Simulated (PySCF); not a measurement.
**CH7BO2Si (SMILES BOCO[SiH3]): B2PLYP/cc-pVDZ**

Aim: the vertical ionisation energy of CH7BO2Si at B2PLYP/cc-pVDZ, from 2 runs. 

The calculation is run with PySCF 2.14.0.

10 further runs of the same task are left out: 7 that didn't finish, 3 set aside as unsound or not needed.

**1. Starting point**

The species is CH7BO2Si (12 atoms), meant as a singlet with charge 0. SMILES: `BOCO[SiH3]`. The coordinates come from a PBE0-D4/def2-TZVP relaxation. This is one conformer, not always the lowest.

Bond lengths: B1–O2 1.345 Å, O2–C3 1.412 Å, C3–O4 1.381 Å, O4–Si5 1.657 Å, B1–H6 1.201 Å, B1–H7 1.195 Å, C3–H8 1.096 Å, C3–H9 1.094 Å, Si5–H10 1.488 Å, Si5–H11 1.483 Å, Si5–H12 1.481 Å. Some angles: B1–O2–C3 121.7°, O2–C3–O4 110.5°, C3–O4–Si5 123.5°, O2–B1–H6 119.9°, O2–B1–H7 116.9°, O2–C3–H8 106.6°, O2–C3–H9 110.0°, O4–C3–H8 111.0°, O4–C3–H9 108.2°, O4–Si5–H10 109.4°.

**2. The energy at B2PLYP/cc-pVDZ**

input.py reads:

```python
# BOCO[SiH3]
from pyscf import gto, dft, mp

mol = gto.M(
    atom='''
B     -1.878010     2.089659     3.240124
O     -1.701320     0.933714     0.982847
C      0.118675     1.663337    -0.827889
O      1.997441    -0.139651    -1.013082
Si     1.454711    -3.129575    -1.770295
H     -0.518919     3.843514     3.721438
H     -3.432688     1.299943     4.674804
H     -0.888360     1.874608    -2.625963
H      0.993051     3.451774    -0.270798
H     -0.424810    -3.238613    -3.859577
H      0.501344    -4.604885     0.414039
H      3.924394    -4.148516    -2.601208
''',
    unit='bohr',
    basis='cc-pvdz',
    verbose=3,
    max_memory=40,
    charge=0,
)

calc0 = dft.RKS(mol, xc='0.53*HF + 0.47*B88, 0.73*LYP')
calc0.direct_scf_tol = 1e-08
calc0.conv_tol = 1e-08
calc0.grids.level = 4
calc0.max_cycle = 60
calc0.kernel()

pt = mp.MP2(calc0, frozen=9).run()
e_final = calc0.e_tot + 0.27 * pt.e_corr
print('PT2 part  %.8f' % (0.27 * pt.e_corr))
print('E = %.10f Eh' % e_final)
```

Command:

```bash
$ OMP_NUM_THREADS=1 python input.py
```

What it wrote:

```text
converged SCF energy = -506.584953125198

E(RMP2) = -507.432086526477  E_corr = -0.847133401279125
E(SCS-RMP2) = -507.428699385725  E_corr = -0.843746260527055
PT2 part  -0.22872602
E = -506.8136791435 Eh
```

Run time: 42 s. Hardware: 1 thread of Arm Neoverse V1, shared host; peak memory 0.28 GiB.

**3. The doublet cation, same level**

input.py reads:

```python
from pyscf import gto, dft, mp

mol = gto.M(
    atom='''
B   -0.993800   1.105800   1.714600
O   -0.900300   0.494100   0.520100
C    0.062800   0.880200  -0.438100
O    1.057000  -0.073900  -0.536100
Si   0.769800  -1.656100  -0.936800
H   -0.274600   2.033900   1.969300
H   -1.816500   0.687900   2.473800
H   -0.470100   0.992000  -1.389600
H    0.525500   1.826600  -0.143300
H   -0.224800  -1.713800  -2.042400
H    0.265300  -2.436800   0.219100
H    2.076700  -2.195300  -1.376500
''',
    charge=1,
    verbose=3,
    spin=1,
    basis='cc-pvdz',
    max_memory=40,
)

mf = dft.UKS(mol, xc='0.53*HF + 0.47*B88, 0.73*LYP')
mf.conv_tol = 1e-08
mf.direct_scf_tol = 1e-10
mf.grids.level = 4
mf.max_cycle = 60
mf.kernel()

pt = mp.MP2(mf, frozen=9).run()
e_tot = mf.e_tot + 0.27 * pt.e_corr
print('PT2 part  %.8f' % (0.27 * pt.e_corr))
print(f'total energy: {e_tot:.8f} hartree')
```

Command:

```bash
$ OMP_NUM_THREADS=1 python input.py
```

What it wrote:

```text
WARN: HOMO -0.34959918065827 >= LUMO -0.349599180658269

converged SCF energy = -506.193687445005  <S^2> = 0.76370079  2S+1 = 2.0136542
E(UMP2) = -507.017374957523  E_corr = -0.823687512517618
E(SCS-UMP2) = -507.011793974099  E_corr = -0.818106529094274
PT2 part  -0.22239563
total energy: -506.41608307 hartree
```

Wall time 2.2 min (1 thread of Arm Neoverse V1, shared host); peak memory 0.3 GiB.

**4. What came out**

Level: B2PLYP/cc-pVDZ, 9 core orbitals frozen.

| quantity | value |
| --- | --- |
| singlet CH7BO2Si: total energy | -506.81368 Eh |
| singlet CH7BO2Si: dipole moment (SCF part) | 1.02 D |
| singlet CH7BO2Si: HOMO energy (SCF part's orbitals) | -9.88 eV |
| singlet CH7BO2Si: LUMO energy (SCF part's orbitals) | 1.06 eV |
| singlet CH7BO2Si: HOMO–LUMO gap (SCF part's orbitals) | 10.94 eV |
| doublet cation: total energy | -506.41608 Eh |
| doublet cation: HOMO energy (SCF part's orbitals) (highest over α and β) | -14.71 eV |
| doublet cation: LUMO energy (SCF part's orbitals) (lowest over α and β) | -11.34 eV |
| doublet cation: ⟨S²⟩ | 0.764 |
| vertical ionisation energy (to the doublet cation) | 10.819 eV |

Removing an electron at fixed nuclei costs 10.82 eV (1044 kJ/mol). The negative HOMO energy of the first species, 9.88 eV, lies 0.94 eV below that difference.
